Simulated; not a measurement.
# Mo2Rh: one candidate of a structure search

Aim: relax a trial structure of Mo2Rh and see where it ends.

Computed with an electronic-structure code (DFT PBE, scalar-relativistic, plane waves, PAW, unless a step's input says otherwise).

### Step 1. The structure to begin with

It takes space group P-62m (No. 189, hexagonal). The conventional cell has a = 4.383 Å, b = 4.383 Å, c = 7.118 Å, α = 90.00°, β = 90.00°, γ = 120.00°. Mo (site symmetry -62m) has 2 Rh at 2.17 Å as nearest neighbours. Mo (site symmetry m2m) has 4 Mo at 2.20 Å and 2 Rh at 2.52 Å as nearest neighbours. Around Rh (site symmetry 3m) lie 1 Mo at 2.17 Å.

Structure file:

```xyz
6
Lattice="4.3830 0.0000 0.0000 -2.1915 3.7958 0.0000 0.0000 0.0000 7.1181" Properties=species:S:1:pos:R:3 pbc="T T T"
Mo    0.0000    0.0000    3.5591
Mo    2.2820    0.0000    0.0000
Mo   -1.1410    1.9763    0.0000
Mo    1.0505    1.8195    0.0000
Rh    0.0000    0.0000    1.3922
Rh    0.0000    0.0000    5.7259
```

A structure generator made this guess: random cell by space group and Wyckoff sites (P-62m, No. 189). Its size is a rough estimate.

### Step 2. The guess as it stands, on a coarse mesh

Input file input.yaml:

```yaml
crystal:
  lattice:
    - [4.38301656, 0.0, 0.0]
    - [-2.19150828, 3.79580369, 0.0]
    - [0.0, 0.0, 7.11810699]
  atoms:
    - { symbol: Mo, position: [0.0, 0.0, 0.5] }
    - { symbol: Mo, position: [0.52065677, 0.0, 0.0] }
    - { symbol: Mo, position: [0.0, 0.52065677, 0.0] }
    - { symbol: Mo, position: [0.47934323, 0.47934323, 0.0] }
    - { symbol: Rh, position: [0.0, 0.0, 0.19558776] }
    - { symbol: Rh, position: [0.0, 0.0, 0.80441224] }
basis:
  ecutwfc: 420
kpoints:
  mp_grid: { grid: [6, 6, 4] }
hamiltonian:
  xc: pbe
scf:
  occupations: { method: gaussian, width: 0.1 }
  lower_state_search: "off"
output:
  forces: true
  stress: true
  eigenvalues: true
```

Run with:

```sh
$ dft run input.yaml --threads 1 --pin off --max-ram 2560MiB --backend cpu --events-out ev --progress --plain --runs-dir out
```

Log (excerpt; [...] marks lines left out):

```text
[...]
SCF converged after 9 iterations
Free energy (F): -32614.229446 eV
[...]
E sigma→0 (E₀):  -32614.208926 eV
Entropy (-TS):   -0.041040 eV (-6.840 meV/atom)
Fermi energy:    15.173318 eV
[...]
--- Forces (eV/Å), atoms counted from 1 ---
  atom   1  Mo    -0.00000000     0.00000000     0.00000000
  atom   2  Mo    -0.07482235     0.00000000     0.00000000
  atom   3  Mo     0.03741117    -0.06479805     0.00000000
  atom   4  Mo     0.03741117     0.06479805     0.00000000
  atom   5  Rh    -0.00000000    -0.00000000     1.53129570
  atom   6  Rh    -0.00000000     0.00000000    -1.53129570
[...]
--- Stress (GPa, compression-positive) ---
       64.867834      -0.000000      -0.000000
       -0.000000      64.867834      -0.000000
       -0.000000      -0.000000      32.810694
  P = ⅓ Tr σ = 54.1821 GPa (541.821 kbar)
--- Band table (eV; the first three rows and the last of 21) ---
[...]
```

It took 13 s on 1 thread of Arm Neoverse V2, shared host; peak memory 0.38 GiB.

Read-out: pressure 54.2 GPa, largest force 1.53 eV/Å, gap on this mesh none (metal). A cheap, loose relaxation comes first.

(Part 1 of 3 ends here.)
